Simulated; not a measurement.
# Be2ZnSe3: further runs on a relaxed guess, part 2 of 2

This session takes a relaxed cell of Be2ZnSe3 and sets out to see how the gap depends on the level of theory.

DFT PBE, scalar-relativistic, plane waves, PAW. Earlier steps stand in the parts before.

### Step 3. A run with other settings

Contents of input.yaml:

```yaml
crystal:
  lattice:
    - [3.7899660873, 2.89e-08, 0.0]
    - [-1.8949830686, 3.2822068966, 0.0]
    - [0.0, 0.0, 9.3406561]
  atoms:
    - { symbol: Be, position: [0.0, 0.0, 0.008444] }
    - { symbol: Be, position: [0.6666666667, 0.3333333333, 0.324237] }
    - { symbol: Zn, position: [0.3333333333, 0.6666666667, 0.663109] }
    - { symbol: Se, position: [0.0, 0.0, 0.770045] }
    - { symbol: Se, position: [0.3333333333, 0.6666666667, 0.399832] }
    - { symbol: Se, position: [0.6666666667, 0.3333333333, 0.084333] }
basis:
  ecutwfc: 500
kpoints:
  mp_grid: { grid: [12, 12, 4] }
hamiltonian:
  xc: r2scan
scf:
  occupations: { method: fermi_dirac, width: 1.0 }
  max_iter: 60
output:
  forces: true
  eigenvalues: true
  stress: true
```

Launch:

```
dft run input.yaml --threads 4 --pin off --max-ram 8192MiB --backend cpu --events-out ev --progress --plain --runs-dir out
```

What it wrote:

```text
Warning: RAYON_NUM_THREADS=4 ignored (pool sized by the plan → 4); use --threads N
band count auto-derived: 59 (N_el = 64.0; filled up to band 32; 39 by the electrons, moments and atoms)
Engine: dft, aarch64-unknown-linux-gnu
Pseudopotentials: kind: paw
Pseudopotential: Be, paw, valence charge 2, recommended cutoff 500 eV (meta_gga), Be.paw
Pseudopotential: Zn, paw, valence charge 12, recommended cutoff 500 eV (meta_gga), Zn.paw
Pseudopotential: Se, paw, valence charge 16, recommended cutoff 500 eV (meta_gga), Se.paw
Functional definition: r2SCAN
  parameter k0 = 0.174
  parameter k1 = 0.065
  parameter a1 = 4.9479
  exchange = r2scan_x(k0 = k0, k1 = k1, a1 = a1)
  correlation = r2scan_c
Crystal: 6 atoms, lattice volume = 116.193 Å³
Basis set: ecut = 500 eV, 2891 PW (Γ), exchange–correlation on 120×120×288 points (64 copies of the dense FFT grid, shifted against one another)
Bands: 59, of which v1, the nominal top of the filled ones, is band 32 counted from 1 (31 counted from 0)
Symmetry: 6 space group operations
Space group: P3m1 (ITA 156), of the structure as read, at distance tolerance 4.9e-5 Å
k-points: 69 of 576 (time reversal used)
Non-local potential: Be, projectors of the file, l = 0: 2, l = 1: 2, l = 2: 1
Non-local potential: Zn, projectors of the file, l = 0: 2, l = 1: 2, l = 2: 3, l = 3: 1
Non-local potential: Se, projectors of the file, l = 0: 2, l = 1: 2, l = 2: 3, l = 3: 1
PAW form: soft (Blöchl's): semilocal exchange-correlation on the pseudo side does not see the compensation charge
PAW frozen core: Be, regenerated for the run's functional (the file was generated under x = pbe(κ = 0.804, μ = 0.2195149727645171), c = pbe(β = 0.06672455060314922))
PAW frozen core: Zn, regenerated for the run's functional (the file was generated under x = pbe(κ = 0.804, μ = 0.2195149727645171), c = pbe(β = 0.06672455060314922))
PAW frozen core: Se, regenerated for the run's functional (the file was generated under x = pbe(κ = 0.804, μ = 0.2195149727645171), c = pbe(β = 0.06672455060314922))
PAW one-centre angular grid: Be, 302 points (default); XC on 255 of its mesh's 2635 points in the sphere
PAW one-centre angular grid: Zn, 590 points (default); XC on 261 of its mesh's 2673 points in the sphere
PAW one-centre angular grid: Se, 590 points (default); XC on 160 Gauss nodes
Initial density: superposition of atomic densities (neutral atoms: chi_scale 0, normalization atom), corrected by the library's trained network
Initial wavefunctions: pseudopotential atomic-orbital guess
Functional: x = r2scan, c = r2scan; τ floored in thin density (d = 2e-4 eV/Å³)
SCF iter   1: F=—  HF=-19952.772349 eV  |F-HF|=—  |Δ(HF+E_count)|=         —  Δρ=7.64e-3  dr2=8.25e-2  dr2_τ=4.21e-2  ethr=1.77e-3  ⟨swp⟩=12.1  Hψ=22293  notcnv=0
preconditioner: auto → LDOS  [insulator: Δε(μ)=2.819 eV  Ē_g=17.212 eV  σ=1.000 eV  W_gap=0.61  n_scr=36 (ndim 8)  ℏωp=20.1 eV  f_vac=0.037  D(μ)=0.84/eV (n_scr^D=2)  ε∞_Penn≈2.4  β→1.0]
SCF iter   2: F=—  HF=-19952.898241 eV  |F-HF|=—  |Δ(HF+E_count)|=   1.26e-1  Δρ=1.07e-2  dr2=8.98e-2  dr2_τ=7.57e-4  ethr=1.29e-4  ⟨swp⟩=3.0  Hψ=9061  notcnv=0
SCF iter   3: F=—  HF=-19952.857529 eV  |F-HF|=—  |Δ(HF+E_count)|=   4.07e-2  Δρ=3.67e-3  dr2=9.77e-3  dr2_τ=7.61e-5  ethr=1.29e-4  ⟨swp⟩=2.0  Hψ=5541  notcnv=0
SCF iter   4: F=—  HF=-19952.853213 eV  |F-HF|=—  |Δ(HF+E_count)|=   4.32e-3  Δρ=5.29e-4  dr2=3.80e-4  dr2_τ=3.24e-6  ethr=1.53e-5  ⟨swp⟩=2.0  Hψ=5311  notcnv=0
SCF iter   5: F=—  HF=-19952.853168 eV  |F-HF|=—  |Δ(HF+E_count)|=   4.56e-5  Δρ=1.99e-4  dr2=4.84e-5  dr2_τ=1.18e-6  ethr=5.94e-7  ⟨swp⟩=2.0  Hψ=6023  notcnv=0
SCF iter   6: F=—  HF=-19952.853156 eV  |F-HF|=—  |Δ(HF+E_count)|=   1.20e-5  Δρ=2.24e-5  dr2=7.07e-7  dr2_τ=1.87e-8  ethr=7.56e-8  ⟨swp⟩=2.0  Hψ=5036  notcnv=0
SCF iter   7: F=-19952.853156 eV  HF=-19952.853156 eV  |F-HF|=7.48e-9  |Δ(HF+E_count)|=   1.95e-7  Δρ=7.43e-6  dr2=6.66e-8  dr2_τ=2.92e-9  ethr=1.56e-10  ⟨swp⟩=7.3  Hψ=17128  notcnv=0
SCF 1 converged in 7 iterations: F = -19952.853156 eV  dr2 = 6.66e-8
SCF converged after 7 iterations
Free energy (F): -19952.853156 eV
Harris-Foulkes:  -19952.853156 eV  (|F-HF|=7.48e-9)
Internal energy: -19949.252535 eV  (E = F + TS)
E sigma→0 (E₀):  -19951.052845 eV
Entropy (-TS):   -3.600621 eV (-600.104 meV/atom)
Fermi energy:    8.089178 eV
--- Per-component energies (eV) ---
  E_band       = -1209.912936
  E_kinetic    = 526.075416
  E_local      = -9826.877384  (includes V_loc(G=0)·N_el)
  E_nonlocal   = -1161.233153
  E_hartree    = 4717.976298
  E_xc         = -455.845286
  E_vxc        = -414.261638  (∫ρ·V_xc dr)
  E_paw        = -7745.448510  (= ΣΔE_a)
  E_vpaw       = 210.192609  (= ΣTr[D̂ρ^β])
  E_aug_tail   = -0.000680  (compensation charges beyond the density's cutoff)
  E_vtau       = 20.254399  (kinetic-family band-sum trace: ∫τ·v_τ [+ j·A + Jᵃ·Aᵃ] dr)
  E_ewald      = -5998.398252
  E_core_change = -5.500984  (= ΣΔE_core)
  E_smearing   = -3.600621  (= −TS)
  E_closure    = -0.000000  (closes the sum)
  Σ components = -19952.853156   (vs F -19952.853156, Δ=0.00e0)
--- Forces (eV/Å), atoms counted from 1 ---
  atom   1  Be     0.00000000     0.00000000     0.10135077
  atom   2  Be     0.00000000     0.00000000     0.04568155
  atom   3  Zn     0.00000000     0.00000000    -0.19513308
  atom   4  Se     0.00000000     0.00000000     0.16363211
  atom   5  Se     0.00000000     0.00000000    -0.06761324
  atom   6  Se    -0.00000000     0.00000000    -0.04791925
  max |Σ_I F_I| component: 1.14e-6 eV/Å
--- Stress (GPa, compression-positive) ---
        0.231322      -0.000000       0.000000
       -0.000000       0.231322      -0.000000
        0.000000      -0.000000       0.861400
  P = ⅓ Tr σ = 0.4413 GPa (4.413 kbar)
--- Band table (eV; the first three rows and the last of 69) ---
  k-point 0: bands = ["-41.2797", "-41.2717", "-41.2717", "-41.2608", "-41.2608", "-41.2416", "-41.2404", "-41.2404", "-41.2331", "-41.2331", "-41.2328", "-41.2328", "-41.2293", "-41.2239", "-41.2239", "-7.6947", "-7.0201", "-6.7201", "-0.2772", "-0.2772", "-0.2770", "0.0820", "0.0820", "1.6820", "2.0609", "5.1827", "5.1827", "5.5898", "5.5898", "6.1728", "6.4936", "6.4936", "9.7302", "10.6570", "10.7263", "11.9403", "11.9403", "12.1355", "12.5919", "12.5919", "13.9219", "13.9219", "15.1460", "16.1970", "18.1685", "18.4865", "18.4865", "18.5060", "18.6489", "18.6862", "18.6862", "19.0433", "19.0433", "20.8206", "21.1229", "21.1229", "22.0900", "23.4795", "24.4769"]
  k-point 1: bands = ["-41.2797", "-41.2717", "-41.2717", "-41.2608", "-41.2608", "-41.2416", "-41.2404", "-41.2404", "-41.2331", "-41.2331", "-41.2328", "-41.2328", "-41.2293", "-41.2239", "-41.2239", "-7.6408", "-7.1932", "-6.5912", "-0.2771", "-0.2771", "-0.2404", "0.0820", "0.0820", "1.0480", "3.0009", "5.1487", "5.1487", "5.5454", "5.6635", "5.6635", "6.4437", "6.4437", "10.1653", "10.6279", "10.7877", "12.0390", "12.0390", "12.1962", "12.5473", "12.5473", "13.8867", "13.8867", "14.4511", "16.4213", "17.8985", "17.8985", "18.3708", "18.5319", "18.5319", "18.6902", "19.1714", "19.8317", "19.8317", "20.4640", "21.5455", "21.9759", "21.9759", "22.7550", "23.9571"]
  k-point 2: bands = ["-41.2797", "-41.2717", "-41.2717", "-41.2608", "-41.2608", "-41.2416", "-41.2404", "-41.2404", "-41.2331", "-41.2331", "-41.2328", "-41.2328", "-41.2293", "-41.2239", "-41.2239", "-7.5412", "-7.3662", "-6.5078", "-0.2771", "-0.2771", "-0.1908", "0.0820", "0.0820", "0.7327", "4.1297", "4.4522", "5.1212", "5.1212", "5.7381", "5.7381", "6.3866", "6.3866", "10.4641", "10.7332", "10.8106", "12.1687", "12.1687", "12.3614", "12.4760", "12.4760", "13.7955", "13.8431", "13.8431", "16.5021", "17.8711", "17.8711", "18.0106", "18.0106", "18.5728", "19.0711", "19.7735", "20.0438", "20.9133", "20.9133", "21.1057", "21.8904", "22.5748", "22.5748", "23.4951"]
  k-point 68: bands = ["-41.2792", "-41.2718", "-41.2718", "-41.2604", "-41.2603", "-41.2412", "-41.2404", "-41.2403", "-41.2327", "-41.2327", "-41.2325", "-41.2324", "-41.2288", "-41.2240", "-41.2240", "-6.4020", "-6.2065", "-6.1984", "-0.2437", "-0.0132", "-0.0003", "0.0578", "0.2390", "1.3457", "1.6447", "1.6965", "2.8723", "3.0125", "3.4200", "3.9821", "4.1308", "4.2300", "11.6342", "12.0510", "12.3370", "12.6346", "12.7191", "12.9136", "14.7613", "14.9598", "15.0299", "15.4528", "15.4593", "16.5715", "17.1949", "17.2966", "17.9392", "20.4377", "20.8502", "21.1623", "21.5410", "21.5623", "21.7464", "22.9671", "23.0840", "23.7268", "25.3895", "25.9345", "26.6760"]
```

It took 27 s on 4 threads of Arm Neoverse V1, shared host; peak memory 0.95 GiB.

### Step 4. Checking the result

This run ends as converged. That alone doesn't make the input a sound one.

The suspect setting: scf.occupations.method is fermi_dirac; scf.occupations.width is 1.0. A smearing this wide moves electrons out of filled levels into empty ones. A Fermi-Dirac width of 1 eV is an electron temperature of 11600 K.

The way back: set scf.occupations.method to gaussian and scf.occupations.width to 0.02.

| run | ending | energy change | pressure (GPa) | gap (eV) | force (eV/Å) | cycles | time |
| --- | --- | --- | --- | --- | --- | --- | --- |
| step 2 | converged | 0 | -1.3 | 2.80 | 0.17 | 8 | 96 s |
| altered | converged | +147.9 meV/atom (σ→0) | 0.4 | 2.98 | 0.20 | 7 | 27 s |

Changing the smearing moves the energy by +147.9 meV/atom (σ→0 values), and the pressure goes from -1.3 to 0.4 GPa, the gap on the mesh goes from 2.80 to 2.98 eV and the largest force goes from 0.17 to 0.20 eV/Å.

### Step 5. Band edges anywhere in the zone (r2SCAN)

Contents of input.yaml:

```yaml
crystal:
  lattice:
    - [3.7899660873, 2.89e-08, 0.0]
    - [-1.8949830686, 3.2822068966, 0.0]
    - [0.0, 0.0, 9.3406561]
  atoms:
    - { symbol: Be, position: [0.0, 0.0, 0.008444] }
    - { symbol: Be, position: [0.6666666667, 0.3333333333, 0.324237] }
    - { symbol: Zn, position: [0.3333333333, 0.6666666667, 0.663109] }
    - { symbol: Se, position: [0.0, 0.0, 0.770045] }
    - { symbol: Se, position: [0.3333333333, 0.6666666667, 0.399832] }
    - { symbol: Se, position: [0.6666666667, 0.3333333333, 0.084333] }
basis:
  ecutwfc: 500
kpoints:
  mp_grid: { grid: [12, 12, 4] }
  band_path: { path: [VBM, CBM], npoints: 2 }
hamiltonian:
  xc: r2scan
scf:
  occupations: { method: gaussian, width: 0.02 }
output:
  forces: false
  stress: false
  eigenvalues: true
checkpoint:
  read: start.run
  write: ck
  compress: false
  write_wavefunctions: false
  write_every: 100000
```

Launch:

```
dft run input.yaml --threads 4 --pin off --max-ram 8192MiB --backend cpu --events-out ev --progress --plain --runs-dir out
```

What it wrote:

```text
[... 52 lines left out ...]
SCF converged after 3 iterations
Free energy (F): -19951.940278 eV
Harris-Foulkes:  -19951.940278 eV  (|F-HF|=4.80e-10)
Internal energy: -19951.940278 eV  (E = F + TS)
E sigma→0 (E₀):  -19951.940278 eV
Fermi energy:    8.080698 eV
--- Per-component energies (eV) ---
  E_band       = -1204.152675
  E_kinetic    = 525.789202
  E_local      = -9836.699335  (includes V_loc(G=0)·N_el)
  E_nonlocal   = -1161.407879
  E_hartree    = 4726.672341
  E_xc         = -456.632877
  E_vxc        = -415.110959  (∫ρ·V_xc dr)
  E_paw        = -7745.761815  (= ΣΔE_a)
  E_vpaw       = 209.808460  (= ΣTr[D̂ρ^β])
  E_aug_tail   = -0.000680  (compensation charges beyond the density's cutoff)
  E_vtau       = 20.125017  (kinetic-family band-sum trace: ∫τ·v_τ [+ j·A + Jᵃ·Aᵃ] dr)
  E_ewald      = -5998.398252
  E_core_change = -5.500984  (= ΣΔE_core)
  E_smearing   = -0.000000  (= −TS)
  E_closure    = -0.000000  (closes the sum)
  Σ components = -19951.940278   (vs F -19951.940278, Δ=0.00e0)
--- Band table (eV; the first three rows and the last of 69) ---
  k-point 0: bands = ["-41.2059", "-41.1991", "-41.1991", "-41.1908", "-41.1908", "-41.1132", "-41.1132", "-41.1076", "-41.1030", "-41.1030", "-40.9190", "-40.9122", "-40.9122", "-40.8991", "-40.8991", "-7.6012", "-6.8904", "-6.6641", "-0.1389", "-0.1193", "-0.1193", "0.2333", "0.2333", "1.7701", "2.0943", "5.1880", "5.1880", "5.6248", "5.6248", "6.2473", "6.6819", "6.6819", "9.8263", "10.6352", "10.7557", "11.9219", "11.9219", "12.2091", "12.5703"]
  k-point 1: bands = ["-41.2059", "-41.1991", "-41.1991", "-41.1908", "-41.1908", "-41.1132", "-41.1132", "-41.1076", "-41.1030", "-41.1030", "-40.9190", "-40.9122", "-40.9122", "-40.8991", "-40.8991", "-7.5462", "-7.0870", "-6.5123", "-0.1193", "-0.1193", "-0.0998", "0.2333", "0.2333", "1.1078", "3.0619", "5.1600", "5.1600", "5.6158", "5.6835", "5.6835", "6.6405", "6.6405", "10.2716", "10.6118", "10.8083", "12.0183", "12.0183", "12.2676", "12.5265"]
  k-point 2: bands = ["-41.2059", "-41.1991", "-41.1991", "-41.1908", "-41.1908", "-41.1132", "-41.1132", "-41.1076", "-41.1030", "-41.1030", "-40.9190", "-40.9122", "-40.9122", "-40.8991", "-40.8991", "-7.4437", "-7.2683", "-6.4231", "-0.1193", "-0.1193", "-0.0447", "0.2332", "0.2332", "0.7838", "4.2104", "4.5041", "5.1363", "5.1363", "5.7414", "5.7414", "6.5957", "6.5957", "10.5329", "10.7236", "10.8720", "12.1434", "12.1434", "12.4304", "12.4577"]
  k-point 68: bands = ["-41.2054", "-41.1992", "-41.1992", "-41.1904", "-41.1903", "-41.1128", "-41.1127", "-41.1072", "-41.1032", "-41.1031", "-40.9185", "-40.9124", "-40.9123", "-40.8986", "-40.8986", "-6.1865", "-6.1584", "-6.1562", "-0.0868", "0.1340", "0.1404", "0.2110", "0.3881", "1.4857", "1.6616", "1.6956", "2.9217", "3.0013", "3.5561", "4.1062", "4.1775", "4.2650", "11.7255", "12.1201", "12.3205", "12.6823", "12.7411", "12.9286", "14.7552"]
```

Run time: 34 s. Hardware: 4 threads of Arm Neoverse V1, shared host; peak memory 0.79 GiB.

start.run is the saved state of the run that this one goes on from.

### Step 6. Levels beside the edges (r2SCAN)

Edit input.yaml of step 5 so:

```diff
@@ -16,3 +16,2 @@
   mp_grid: { grid: [12, 12, 4] }
-  band_path: { path: [VBM, CBM], npoints: 2 }
 hamiltonian:
@@ -25,2 +24,35 @@
   eigenvalues: true
+  eigenstates:
+    kpoints:
+      - [0.0, 0.0, 0.0]
+      - [0.012063837, -0.006031918, 0.0]
+      - [-0.012063837, 0.006031918, 0.0]
+      - [0.0, 0.010447589, 0.0]
+      - [0.0, -0.010447589, 0.0]
+      - [0.0, 0.0, 0.029732232]
+      - [0.0, 0.0, -0.029732232]
+      - [0.008530421, 0.003122351, 0.0]
+      - [-0.008530421, -0.003122351, 0.0]
+      - [0.008530421, -0.00426521, 0.021023863]
+      - [-0.008530421, 0.00426521, -0.021023863]
+      - [0.0, 0.007387561, 0.021023863]
+      - [0.0, -0.007387561, -0.021023863]
+      - [0.006965059, 0.002549389, 0.017165912]
+      - [-0.006965059, -0.002549389, -0.017165912]
+      - [0.0, 0.5, 0.0]
+      - [0.012063837, 0.493968082, 0.0]
+      - [-0.012063837, 0.506031918, 0.0]
+      - [0.0, 0.510447589, 0.0]
+      - [0.0, 0.489552411, 0.0]
+      - [0.0, 0.5, 0.029732232]
+      - [0.0, 0.5, -0.029732232]
+      - [0.008530421, 0.503122351, 0.0]
+      - [-0.008530421, 0.496877649, 0.0]
+      - [0.008530421, 0.49573479, 0.021023863]
+      - [-0.008530421, 0.50426521, -0.021023863]
+      - [0.0, 0.507387561, 0.021023863]
+      - [0.0, 0.492612439, -0.021023863]
+      - [0.006965059, 0.502549389, 0.017165912]
+      - [-0.006965059, 0.497450611, -0.017165912]
+    e_range: [-4.297564, 4.297564]
 checkpoint:
```

Launch:

```
dft run input.yaml --threads 4 --pin off --max-ram 8192MiB --backend cpu --events-out ev --progress --plain --runs-dir out
```

What it wrote:

```text
[... 38 lines left out ...]
SCF 1 converged in 3 iterations: F = -19951.940278 eV  dr2 = 1.76e-9
NSCF: frozen V_eff on 30 k-points
SCF converged after 3 iterations
Free energy (F): -19951.940278 eV
Harris-Foulkes:  -19951.940278 eV  (|F-HF|=4.80e-10)
Internal energy: -19951.940278 eV  (E = F + TS)
E sigma→0 (E₀):  -19951.940278 eV
Fermi energy:    8.080698 eV
--- Per-component energies (eV) ---
  E_band       = -1204.152675
  E_kinetic    = 525.789202
  E_local      = -9836.699335  (includes V_loc(G=0)·N_el)
  E_nonlocal   = -1161.407879
  E_hartree    = 4726.672341
  E_xc         = -456.632877
  E_vxc        = -415.110959  (∫ρ·V_xc dr)
  E_paw        = -7745.761815  (= ΣΔE_a)
  E_vpaw       = 209.808460  (= ΣTr[D̂ρ^β])
  E_aug_tail   = -0.000680  (compensation charges beyond the density's cutoff)
  E_vtau       = 20.125017  (kinetic-family band-sum trace: ∫τ·v_τ [+ j·A + Jᵃ·Aᵃ] dr)
  E_ewald      = -5998.398252
  E_core_change = -5.500984  (= ΣΔE_core)
  E_smearing   = -0.000000  (= −TS)
  E_closure    = -0.000000  (closes the sum)
  Σ components = -19951.940278   (vs F -19951.940278, Δ=0.00e0)
--- Band table (eV; the first three rows and the last of 69) ---
  k-point 0: bands = ["-41.2059", "-41.1991", "-41.1991", "-41.1908", "-41.1908", "-41.1132", "-41.1132", "-41.1076", "-41.1030", "-41.1030", "-40.9190", "-40.9122", "-40.9122", "-40.8991", "-40.8991", "-7.6012", "-6.8904", "-6.6641", "-0.1389", "-0.1193", "-0.1193", "0.2333", "0.2333", "1.7701", "2.0943", "5.1880", "5.1880", "5.6248", "5.6248", "6.2473", "6.6819", "6.6819", "9.8263", "10.6352", "10.7557", "11.9219", "11.9219", "12.2091", "12.5703"]
  k-point 1: bands = ["-41.2059", "-41.1991", "-41.1991", "-41.1908", "-41.1908", "-41.1132", "-41.1132", "-41.1076", "-41.1030", "-41.1030", "-40.9190", "-40.9122", "-40.9122", "-40.8991", "-40.8991", "-7.5462", "-7.0870", "-6.5123", "-0.1193", "-0.1193", "-0.0998", "0.2333", "0.2333", "1.1078", "3.0619", "5.1600", "5.1600", "5.6158", "5.6835", "5.6835", "6.6405", "6.6405", "10.2716", "10.6118", "10.8083", "12.0183", "12.0183", "12.2676", "12.5265"]
  k-point 2: bands = ["-41.2059", "-41.1991", "-41.1991", "-41.1908", "-41.1908", "-41.1132", "-41.1132", "-41.1076", "-41.1030", "-41.1030", "-40.9190", "-40.9122", "-40.9122", "-40.8991", "-40.8991", "-7.4437", "-7.2683", "-6.4231", "-0.1193", "-0.1193", "-0.0447", "0.2332", "0.2332", "0.7838", "4.2104", "4.5041", "5.1363", "5.1363", "5.7414", "5.7414", "6.5957", "6.5957", "10.5329", "10.7236", "10.8720", "12.1434", "12.1434", "12.4304", "12.4577"]
  k-point 68: bands = ["-41.2054", "-41.1992", "-41.1992", "-41.1904", "-41.1903", "-41.1128", "-41.1127", "-41.1072", "-41.1032", "-41.1031", "-40.9185", "-40.9124", "-40.9123", "-40.8986", "-40.8986", "-6.1865", "-6.1584", "-6.1562", "-0.0868", "0.1340", "0.1404", "0.2110", "0.3881", "1.4857", "1.6616", "1.6956", "2.9217", "3.0013", "3.5561", "4.1062", "4.1775", "4.2650", "11.7255", "12.1201", "12.3205", "12.6823", "12.7411", "12.9286", "14.7552"]
```

Wall time 18 s (4 threads of Arm Neoverse V1, shared host); peak memory 0.79 GiB.

The search puts the valence top at k = (0.000, 0.000, 0.000) and the conduction bottom at (0.000, 0.500, 0.000), 2.80 eV apart.

Curvature masses (electron masses; step 0.02 1/Å; n/a where the band is flat or the point is no extremum):

| carrier | band | x | y | z | [110] | [101] | [011] | [111] |
| --- | --- | --- | --- | --- | --- | --- | --- | --- |
| hole | 32 | 0.87 | 0.87 | 2.19 | 0.87 | 1.35 | 0.84 | 1.57 |
| hole | 31 | 0.17 | 0.17 | 2.19 | 0.17 | 0.31 | 0.36 | 0.23 |
| electron | 33 | 0.31 | 0.50 | 0.35 | 0.38 | 0.33 | 0.90 | 0.55 |

Spin-orbit coupling is left out. With atoms this heavy it can split or remix the bands at the edges, so these masses can change.

### Step 7. The levels side by side

| level | gap (eV) | pressure (GPa) | CPU time | against the first |
| --- | --- | --- | --- | --- |
| PBE | 2.37 | 0.0 | 4.2 min | × 1 |
| r2SCAN | 2.80 | -1.3 | 6.3 min | × 1.5 |

All at the geometry relaxed with the first.

### Step 8. Summary of results

The summary covers parts 1 to 2.

| quantity | value |
| --- | --- |
| gap (r2SCAN) | 2.80 eV, indirect on the path |
| Bader charges (r2SCAN) | Be +1.63, Zn +0.82, Se -1.63 to -1.04 e |
| gap over the zone (r2SCAN) | 2.80 eV, indirect |
| valence top, conduction bottom (fractional k) (r2SCAN) | (0.000, 0.000, 0.000), (0.000, 0.500, 0.000) |
| hole masses (r2SCAN) | 0.17 to 2.19 m0 along the directions sampled |
| electron masses (r2SCAN) | 0.31 to 0.90 m0 along the directions sampled |

The gap runs from 2.37 eV with PBE to 2.80 eV with r2SCAN. At this fixed cell r2SCAN gives -1.3 GPa, so it would relax to a smaller volume.
